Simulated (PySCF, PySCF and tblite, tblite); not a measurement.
# C7H8O: conformers and averaged spectra

Which conformers does C7H8O (`O=C[C@@H]1C=CC=CC1`) populate, and what do their averaged NMR parameters look like?

Computed with tblite 0.8.0 (tight binding) and PySCF 2.14.0 (DFT, with response routines of our own); each step states its level. Atoms count from 0 throughout.

## Step 1: The molecule as given

16 atoms, charge 0, multiplicity 1; geometry from: MMFF94s geometry.

Bonds of the start (Å): C1–C2 1.52, C1–H8 1.10, C2–C3 1.51, C2–C7 1.55, C2–H9 1.11, C3–C4 1.34, C3–H10 1.09, C4–C5 1.43, C4–H11 1.09, C5–C6 1.34, C5–H12 1.09, C6–C7 1.50, C6–H13 1.09, C7–H14 1.10, C7–H15 1.11, O0–C1 1.23.

## Step 2: GFN2-xTB relaxation, conformer 1

Job settings and geometry (Å):

```
{"job": {"xc": "GFN2-xTB", "basis": "xTB", "kind": "relax"}, "charge": 0, "multiplicity": 1}
O     -1.752600    -0.626400     2.064500
C     -1.629900    -0.899700     0.867700
C     -1.032900     0.017500    -0.180000
C     -0.193900    -0.824800    -1.108300
C      1.146000    -0.793900    -1.068500
C      1.846900     0.069700    -0.163800
C      1.209100     1.019400     0.533500
C     -0.276000     1.219500     0.441400
H     -2.020200    -1.864900     0.499700
H     -1.900200     0.405500    -0.749500
H     -0.700400    -1.498300    -1.798300
H      1.734700    -1.420100    -1.737900
H      2.923200    -0.047100    -0.065300
H      1.766800     1.675800     1.195500
H     -0.452200     2.111800    -0.184200
H     -0.676000     1.464800     1.442200
```

On the command line:

```sh
> OMP_NUM_THREADS=1 python ens_run.py task.json out
```

The driver reads the study from task.json and runs its stages one after another.

Standard output:

```text
step      E/eV     max force
  0    -627.57593    2.613
  1    -627.58031    3.456
  2    -627.64511    0.343
  3    -627.65096    0.271
  4    -627.66169    0.360
  5    -627.66492    0.209
  6    -627.66742    0.139
  7    -627.66933    0.160
  8    -627.67055    0.134
  9    -627.67099    0.065
 10    -627.67126    0.058
 11    -627.67154    0.081
 12    -627.67185    0.079
 13    -627.67217    0.070
 14    -627.67254    0.092
 15    -627.67298    0.103
 16    -627.67331    0.070
 17    -627.67346    0.033
 18    -627.67346    0.033
 19    -627.67350    0.037
 20    -627.67359    0.032
 21    -627.67367    0.025
 22    -627.67372    0.019
 23    -627.67378    0.023
 24    -627.67383    0.027
 25    -627.67390    0.025
 26    -627.67396    0.021
 27    -627.67404    0.026
 28    -627.67416    0.035
 29    -627.67433    0.048
 30    -627.67454    0.048
 31    -627.67477    0.040
 32    -627.67497    0.038
 33    -627.67519    0.050
 34    -627.67544    0.059
 35    -627.67570    0.050
 36    -627.67592    0.032
 37    -627.67611    0.029
 38    -627.67627    0.032
 39    -627.67643    0.035
 40    -627.67658    0.030
 41    -627.67674    0.037
 42    -627.67690    0.033
 43    -627.67705    0.032
 44    -627.67715    0.023
 45    -627.67721    0.053
 46    -627.67728    0.022
 47    -627.67735    0.020
 48    -627.67744    0.019
 49    -627.67748    0.019
 50    -627.67754    0.019
 51    -627.67760    0.021
 52    -627.67767    0.025
 53    -627.67773    0.026
 54    -627.67781    0.027
 55    -627.67790    0.028
 56    -627.67800    0.023
 57    -627.67808    0.019
 58    -627.67813    0.015
 59    -627.67816    0.017
 60    -627.67820    0.016
 61    -627.67824    0.013
 62    -627.67826    0.014
 63    -627.67828    0.010
 64    -627.67830    0.010
 65    -627.67832    0.012
 66    -627.67833    0.017
 67    -627.67835    0.010
 68    -627.67836    0.015
 69    -627.67838    0.010
 70    -627.67840    0.014
 71    -627.67843    0.022
 72    -627.67846    0.018
 73    -627.67848    0.011
 74    -627.67850    0.010
 75    -627.67851    0.016
 76    -627.67854    0.019
 77    -627.67856    0.015
 78    -627.67858    0.010
 79    -627.67859    0.010
 80    -627.67860    0.009
 81    -627.67861    0.010
 82    -627.67863    0.013
 83    -627.67865    0.015
 84    -627.67867    0.013
 85    -627.67870    0.013
 86    -627.67873    0.013
 87    -627.67875    0.011
 88    -627.67877    0.010
 89    -627.67878    0.009
 90    -627.67879    0.009
 91    -627.67881    0.009
 92    -627.67881    0.006
 93    -627.67882    0.003
```

Gain 0.103 eV; displacement 0.13 Å root mean square.

**GFN2-xTB relaxation, conformer 2**

Job settings and geometry (Å):

```
{"job": {"xc": "GFN2-xTB", "basis": "xTB", "kind": "relax"}, "charge": 0, "multiplicity": 1}
O     -2.980600    -1.047000    -0.118400
C     -1.934500    -0.571500     0.283700
C     -0.865100     0.021800    -0.610500
C      0.128100    -1.058700    -0.899000
C      1.345500    -1.077400    -0.321800
C      1.753900    -0.036800     0.578300
C      1.023700     1.073600     0.754100
C     -0.277700     1.296300     0.046300
H     -1.668600    -0.631900     1.367700
H     -1.373300     0.311500    -1.545100
H     -0.170800    -1.870100    -1.563700
H      2.046600    -1.880000    -0.536700
H      2.700600    -0.162200     1.109000
H      1.380600     1.854000     1.419100
H     -0.111200     2.056000    -0.732400
H     -1.004800     1.731500     0.757900
```

Standard output:

```text
step      E/eV     max force
  0    -627.57098    1.513
  1    -627.59247    2.023
  2    -627.62092    0.336
  3    -627.62544    0.256
  4    -627.63003    0.187
  5    -627.63272    0.115
  6    -627.63403    0.101
  7    -627.63580    0.084
  8    -627.63680    0.077
  9    -627.63744    0.061
 10    -627.63779    0.055
 11    -627.63813    0.049
 12    -627.63859    0.061
 13    -627.63915    0.067
 14    -627.63993    0.063
 15    -627.64091    0.079
 16    -627.64198    0.077
 17    -627.64285    0.073
 18    -627.64347    0.061
 19    -627.64406    0.062
 20    -627.64487    0.070
 21    -627.64591    0.097
 22    -627.64691    0.086
 23    -627.64766    0.069
 24    -627.64831    0.073
 25    -627.64909    0.083
 26    -627.65013    0.118
 27    -627.65137    0.118
 28    -627.65273    0.094
 29    -627.65414    0.094
 30    -627.65549    0.102
 31    -627.65659    0.090
 32    -627.65745    0.058
 33    -627.65827    0.080
 34    -627.65930    0.080
 35    -627.66048    0.083
 36    -627.66139    0.058
 37    -627.66190    0.050
 38    -627.66225    0.051
 39    -627.66266    0.085
 40    -627.66324    0.092
 41    -627.66407    0.068
 42    -627.66477    0.082
 43    -627.66517    0.080
 44    -627.66570    0.071
 45    -627.66634    0.069
 46    -627.66712    0.060
 47    -627.66782    0.056
 48    -627.66832    0.054
 49    -627.66869    0.051
 50    -627.66903    0.049
 51    -627.66933    0.049
 52    -627.66959    0.040
 53    -627.66959    0.040
 54    -627.66970    0.037
 55    -627.66988    0.036
 56    -627.66995    0.030
 57    -627.67012    0.046
 58    -627.67023    0.038
 59    -627.67036    0.032
 60    -627.67045    0.029
 61    -627.67051    0.026
 62    -627.67056    0.020
 63    -627.67062    0.025
 64    -627.67069    0.020
 65    -627.67074    0.017
 66    -627.67076    0.012
 67    -627.67079    0.012
 68    -627.67082    0.014
 69    -627.67085    0.017
 70    -627.67089    0.019
 71    -627.67093    0.017
 72    -627.67097    0.017
 73    -627.67101    0.017
 74    -627.67104    0.012
 75    -627.67106    0.011
 76    -627.67109    0.016
 77    -627.67112    0.017
 78    -627.67115    0.017
 79    -627.67118    0.015
 80    -627.67120    0.012
 81    -627.67123    0.014
 82    -627.67125    0.013
 83    -627.67128    0.012
 84    -627.67131    0.014
 85    -627.67134    0.016
 86    -627.67137    0.015
 87    -627.67140    0.011
 88    -627.67142    0.010
 89    -627.67143    0.012
 90    -627.67145    0.013
 91    -627.67147    0.013
 92    -627.67149    0.010
 93    -627.67150    0.007
 94    -627.67150    0.008
 95    -627.67151    0.007
 96    -627.67151    0.005
 97    -627.67152    0.005
 98    -627.67152    0.006
 99    -627.67152    0.006
100    -627.67153    0.004
101    -627.67153    0.005
102    -627.67154    0.006
103    -627.67154    0.005
104    -627.67154    0.005
105    -627.67155    0.005
106    -627.67155    0.004
107    -627.67155    0.004
```

The energy fell by 0.101 eV, and the atoms moved 0.24 Å (root mean square).

## Step 3: GFN2-xTB relaxation, conformer 3

Job settings and geometry (Å):

```
{"job": {"xc": "GFN2-xTB", "basis": "xTB", "kind": "relax"}, "charge": 0, "multiplicity": 1}
O     -2.676200     1.411600    -0.379000
C     -2.211000     0.313200    -0.149800
C     -0.832100     0.051300     0.495000
C      0.031100     1.291700     0.415600
C      1.323300     1.233000     0.080200
C      1.964200    -0.013700    -0.248500
C      1.271100    -1.147200    -0.365000
C     -0.212700    -1.200200    -0.154100
H     -2.811500    -0.599100    -0.309700
H     -1.041500    -0.161800     1.554600
H     -0.420400     2.240000     0.677700
H      1.920500     2.136800     0.039100
H      3.038200     0.001200    -0.399000
H      1.784700    -2.073000    -0.628500
H     -0.452100    -2.060900     0.479600
H     -0.683100    -1.414100    -1.119700
```

Standard output:

```text
step      E/eV     max force
  0    -627.51471    1.512
  1    -627.53526    1.921
  2    -627.55983    0.283
  3    -627.56597    0.191
  4    -627.57289    0.276
  5    -627.57528    0.189
  6    -627.57819    0.198
  7    -627.58046    0.170
  8    -627.58124    0.080
  9    -627.58159    0.051
 10    -627.58188    0.067
 11    -627.58232    0.066
 12    -627.58263    0.043
 13    -627.58291    0.046
 14    -627.58322    0.050
 15    -627.58366    0.071
 16    -627.58416    0.067
 17    -627.58456    0.046
 18    -627.58484    0.037
 19    -627.58484    0.037
 20    -627.58497    0.043
 21    -627.58540    0.043
 22    -627.58554    0.040
 23    -627.58594    0.084
 24    -627.58643    0.100
 25    -627.58686    0.071
 26    -627.58718    0.039
 27    -627.58745    0.062
 28    -627.58776    0.069
 29    -627.58815    0.056
 30    -627.58866    0.091
 31    -627.58936    0.076
 32    -627.59037    0.095
 33    -627.59174    0.113
 34    -627.59328    0.100
 35    -627.59512    0.135
 36    -627.59789    0.177
 37    -627.60145    0.202
 38    -627.60539    0.194
 39    -627.60897    0.173
 40    -627.61199    0.170
 41    -627.61460    0.140
 42    -627.61318    0.565
 43    -627.61843    0.124
 44    -627.61967    0.106
 45    -627.62134    0.082
 46    -627.62162    0.050
 47    -627.62216    0.037
 48    -627.62232    0.033
 49    -627.62248    0.024
 50    -627.62257    0.021
 51    -627.62267    0.023
 52    -627.62279    0.024
 53    -627.62293    0.034
 54    -627.62308    0.037
 55    -627.62322    0.043
 56    -627.62336    0.038
 57    -627.62350    0.034
 58    -627.62360    0.028
 59    -627.62366    0.021
 60    -627.62372    0.016
 61    -627.62376    0.018
 62    -627.62381    0.020
 63    -627.62384    0.016
 64    -627.62389    0.016
 65    -627.62394    0.017
 66    -627.62399    0.019
 67    -627.62404    0.018
 68    -627.62408    0.018
 69    -627.62412    0.018
 70    -627.62418    0.023
 71    -627.62424    0.020
 72    -627.62429    0.015
 73    -627.62433    0.013
 74    -627.62437    0.020
 75    -627.62441    0.021
 76    -627.62445    0.014
 77    -627.62449    0.015
 78    -627.62454    0.020
 79    -627.62462    0.036
 80    -627.62475    0.048
 81    -627.62494    0.045
 82    -627.62514    0.031
 83    -627.62531    0.028
 84    -627.62545    0.027
 85    -627.62558    0.033
 86    -627.62567    0.054
 87    -627.62567    0.090
 88    -627.62581    0.021
 89    -627.62587    0.019
 90    -627.62601    0.020
 91    -627.62609    0.023
 92    -627.62616    0.038
 93    -627.62620    0.016
 94    -627.62622    0.010
 95    -627.62623    0.011
 96    -627.62624    0.009
 97    -627.62626    0.009
 98    -627.62627    0.008
 99    -627.62627    0.006
100    -627.62628    0.005
101    -627.62628    0.004
102    -627.62628    0.003
```

Gain 0.112 eV; displacement 0.31 Å root mean square.

## Step 4: Shieldings, conformer 1: wB97X-D/pcSseg-1 in acetonitrile

Job settings and geometry (Å):

```
{"job": {"xc": "wB97X-D", "basis": "pcSseg-1", "solvent": "acetonitrile", "kind": "nmr", "pop": true}, "charge": 0, "multiplicity": 1}
O     -1.422437    -0.678411     2.074722
C     -1.515153    -0.889102     0.899919
C     -1.048515     0.040681    -0.201589
C     -0.214790    -0.780737    -1.149156
C      1.113540    -0.791659    -1.063416
C      1.806634     0.033049    -0.094435
C      1.157494     0.978643     0.581064
C     -0.299505     1.249543     0.368445
H     -1.963312    -1.827453     0.517118
H     -1.958806     0.371003    -0.717133
H     -0.745270    -1.403866    -1.853844
H      1.706823    -1.408386    -1.722304
H      2.863552    -0.133956     0.047659
H      1.670188     1.619256     1.283117
H     -0.398095     2.109408    -0.303317
H     -0.759946     1.520932     1.321741
```

Standard output:

```text
coarse grid: 13648 points
cycle   1  E = -346.3947207173  dE =  1.659e+00  |g| = 7.876e-01  |ddm| = 3.688e+00
cycle   2  E = -346.2975492561  dE =  9.717e-02  |g| = 1.133e+00  |ddm| = 1.345e+00
cycle   3  E = -346.5211540129  dE = -2.236e-01  |g| = 5.165e-02  |ddm| = 8.119e-01
cycle   4  E = -346.5218532160  dE = -6.992e-04  |g| = 3.133e-02  |ddm| = 7.629e-02
cycle   5  E = -346.5221040736  dE = -2.509e-04  |g| = 5.961e-03  |ddm| = 3.705e-02
cycle   6  E = -346.5221168858  dE = -1.281e-05  |g| = 2.248e-03  |ddm| = 9.906e-03
cycle   7  E = -346.5221187258  dE = -1.840e-06  |g| = 9.176e-04  |ddm| = 3.977e-03
final grid: 132640 points
cycle   8  E = -346.5853475422  dE = -2.176e-04  |g| = 4.568e-03  |ddm| = 5.430e-02
cycle   9  E = -346.5853518433  dE = -4.301e-06  |g| = 3.192e-03  |ddm| = 1.081e-02
cycle  10  E = -346.5853541194  dE = -2.276e-06  |g| = 6.475e-04  |ddm| = 2.735e-03
cycle  11  E = -346.5853542100  dE = -9.064e-08  |g| = 4.480e-04  |ddm| = 1.391e-03
cycle  12  E = -346.5853542521  dE = -4.208e-08  |g| = 7.732e-05  |ddm| = 3.328e-04
cycle  13  E = -346.5853542544  dE = -2.350e-09  |g| = 3.706e-05  |ddm| = 1.790e-04
cycle  14  E = -346.5853542551  dE = -6.379e-10  |g| = 1.177e-05  |ddm| = 6.869e-05
converged SCF energy = -346.5853542551

GIAO shielding tensors (ppm)
atom      isotropic    diamagn.    paramagn.     s11        s22        s33       span
  0 O     -275.509     402.101    -677.610   -826.976   -392.002    392.452   1219.428
  1 C      -20.702     247.971    -268.673   -108.514    -47.310     93.717    202.231
  2 C      138.902     251.458    -112.555    107.621    139.601    169.485     61.864
  3 C       59.548     256.322    -196.774    -45.994     64.342    160.296    206.290
  4 C       50.639     253.619    -202.980    -71.182     54.976    168.124    239.305
  5 C       57.699     253.635    -195.937    -61.094     66.468    167.722    228.816
  6 C       48.909     255.459    -206.550    -63.129     46.554    163.302    226.431
  7 C      164.283     246.389     -82.106    147.752    164.454    180.641     32.889
  8 H       22.110      27.980      -5.871     20.105     20.751     25.473      5.368
  9 H       28.641      30.888      -2.247     24.511     27.764     33.648      9.136
 10 H       25.451      31.681      -6.230     23.519     25.681     27.152      3.633
 11 H       25.256      30.432      -5.176     23.845     23.933     27.990      4.145
 12 H       25.647      30.393      -4.746     24.045     24.540     28.355      4.309
 13 H       25.635      30.518      -4.883     23.543     25.802     27.562      4.018
 14 H       29.329      29.417      -0.088     24.775     27.181     36.031     11.257
 15 H       28.609      30.794      -2.184     25.099     27.178     33.551      8.452
```

Wall time 39 s (1 thread of Intel Xeon Platinum 8488C, shared host); peak memory 0.91 GiB.

Key values: HOMO -8.15 eV, LUMO 0.69 eV; dipole 3.23 D.

## Step 5: Single-point energy, conformer 1: PBE0/def2-SVP in acetonitrile

Changed since step 4:

```diff
@@ -1,2 +1,2 @@
-{"job": {"xc": "wB97X-D", "basis": "pcSseg-1", "solvent": "acetonitrile", "kind": "nmr", "pop": true}, "charge": 0, "multiplicity": 1}
+{"job": {"xc": "PBE0", "basis": "def2-SVP", "solvent": "acetonitrile", "kind": "sp"}, "charge": 0, "multiplicity": 1}
 O     -1.422437    -0.678411     2.074722
```

Standard output:

```text
coarse grid: 13648 points
cycle   1  E = -345.9152651570  dE =  1.264e+00  |g| = 7.326e-01  |ddm| = 4.519e+00
cycle   2  E = -345.6710086809  dE =  2.443e-01  |g| = 1.342e+00  |ddm| = 2.407e+00
cycle   3  E = -346.0252744495  dE = -3.543e-01  |g| = 1.226e-01  |ddm| = 1.762e+00
cycle   4  E = -346.0286961555  dE = -3.422e-03  |g| = 4.648e-02  |ddm| = 1.912e-01
cycle   5  E = -346.0292083235  dE = -5.122e-04  |g| = 1.143e-02  |ddm| = 6.681e-02
cycle   6  E = -346.0292349141  dE = -2.659e-05  |g| = 4.854e-03  |ddm| = 1.425e-02
cycle   7  E = -346.0292408525  dE = -5.938e-06  |g| = 9.991e-04  |ddm| = 5.626e-03
final grid: 132640 points
cycle   8  E = -346.0872338115  dE = -1.987e-05  |g| = 1.081e-02  |ddm| = 3.832e-02
cycle   9  E = -346.0871901122  dE =  4.370e-05  |g| = 1.853e-02  |ddm| = 3.132e-02
cycle  10  E = -346.0872593041  dE = -6.919e-05  |g| = 1.970e-03  |ddm| = 2.037e-02
cycle  11  E = -346.0872602163  dE = -9.122e-07  |g| = 2.053e-04  |ddm| = 2.136e-03
cycle  12  E = -346.0872602237  dE = -7.419e-09  |g| = 1.065e-04  |ddm| = 3.263e-04
cycle  13  E = -346.0872602265  dE = -2.781e-09  |g| = 3.039e-05  |ddm| = 1.282e-04
cycle  14  E = -346.0872602267  dE = -2.252e-10  |g| = 6.727e-06  |ddm| = 4.041e-05
converged SCF energy = -346.0872602267
```

Wall time 13 s (1 thread of Intel Xeon Platinum 8488C, shared host); peak memory 0.62 GiB.

In short: HOMO -6.25 eV, LUMO -0.99 eV; dipole 2.98 D.

## Step 6: Shieldings, conformer 2: wB97X-D/pcSseg-1 in acetonitrile

Job settings and geometry (Å):

```
{"job": {"xc": "wB97X-D", "basis": "pcSseg-1", "solvent": "acetonitrile", "kind": "nmr", "pop": false}, "charge": 0, "multiplicity": 1}
O     -2.808033    -1.165151     0.178258
C     -1.758182    -0.630136     0.395867
C     -0.906539     0.074050    -0.635443
C      0.115513    -0.974044    -1.004222
C      1.271727    -1.058143    -0.349054
C      1.620880    -0.094556     0.679147
C      0.916649     1.025738     0.821833
C     -0.248014     1.336855    -0.070782
H     -1.291886    -0.657727     1.399075
H     -1.529826     0.314183    -1.500583
H     -0.169419    -1.688429    -1.760610
H      1.989653    -1.829900    -0.583658
H      2.478823    -0.303816     1.299811
H      1.190808     1.776614     1.547840
H      0.112994     1.958723    -0.898955
H     -0.992747     1.924682     0.470066
```

Standard output:

```text
coarse grid: 13648 points
cycle   1  E = -346.3914972087  dE =  1.658e+00  |g| = 7.928e-01  |ddm| = 3.664e+00
cycle   2  E = -346.2927740337  dE =  9.872e-02  |g| = 1.141e+00  |ddm| = 1.271e+00
cycle   3  E = -346.5187909670  dE = -2.260e-01  |g| = 5.253e-02  |ddm| = 7.695e-01
cycle   4  E = -346.5195162494  dE = -7.253e-04  |g| = 3.202e-02  |ddm| = 7.685e-02
cycle   5  E = -346.5197786896  dE = -2.624e-04  |g| = 6.138e-03  |ddm| = 3.704e-02
cycle   6  E = -346.5197926016  dE = -1.391e-05  |g| = 2.314e-03  |ddm| = 1.026e-02
cycle   7  E = -346.5197946785  dE = -2.077e-06  |g| = 9.928e-04  |ddm| = 4.004e-03
final grid: 132640 points
cycle   8  E = -346.5824694897  dE = -2.049e-04  |g| = 4.308e-03  |ddm| = 5.476e-02
cycle   9  E = -346.5824733755  dE = -3.886e-06  |g| = 2.865e-03  |ddm| = 1.067e-02
cycle  10  E = -346.5824751517  dE = -1.776e-06  |g| = 6.180e-04  |ddm| = 2.555e-03
cycle  11  E = -346.5824752365  dE = -8.474e-08  |g| = 3.819e-04  |ddm| = 1.358e-03
cycle  12  E = -346.5824752653  dE = -2.886e-08  |g| = 6.736e-05  |ddm| = 2.759e-04
cycle  13  E = -346.5824752670  dE = -1.666e-09  |g| = 2.565e-05  |ddm| = 1.696e-04
cycle  14  E = -346.5824752673  dE = -3.084e-10  |g| = 1.098e-05  |ddm| = 5.388e-05
converged SCF energy = -346.5824752673

GIAO shielding tensors (ppm)
atom      isotropic    diamagn.    paramagn.     s11        s22        s33       span
  0 O     -293.387     398.095    -691.482   -881.389   -367.044    368.271   1249.660
  1 C      -22.106     251.430    -273.537   -103.402    -62.289     99.372    202.775
  2 C      138.611     249.430    -110.819    112.714    132.109    171.011     58.297
  3 C       58.379     255.461    -197.082    -45.675     65.066    155.746    201.421
  4 C       49.804     253.454    -203.650    -70.415     52.534    167.292    237.707
  5 C       55.280     253.290    -198.010    -64.177     63.872    166.145    230.323
  6 C       49.335     255.201    -205.865    -63.774     49.402    162.377    226.151
  7 C      161.233     245.202     -83.969    146.302    161.170    176.227     29.924
  8 H       21.900      29.323      -7.423     19.185     20.762     25.755      6.570
  9 H       29.047      31.645      -2.598     26.127     27.929     33.085      6.958
 10 H       25.961      31.530      -5.569     23.386     26.743     27.755      4.369
 11 H       25.257      30.150      -4.893     23.809     24.207     27.753      3.944
 12 H       25.527      30.110      -4.582     24.045     24.532     28.006      3.961
 13 H       25.508      30.113      -4.605     23.787     25.453     27.283      3.496
 14 H       28.709      28.902      -0.193     24.415     27.225     34.487     10.072
 15 H       29.026      29.644      -0.618     24.809     27.818     34.451      9.642
```

Run time: 37 s. Hardware: 1 thread of Intel Xeon Platinum 8488C, shared host; peak memory 1.1 GiB.

This run: HOMO -8.10 eV, LUMO 0.43 eV; dipole 3.72 D.

[end of part 1 of 3]
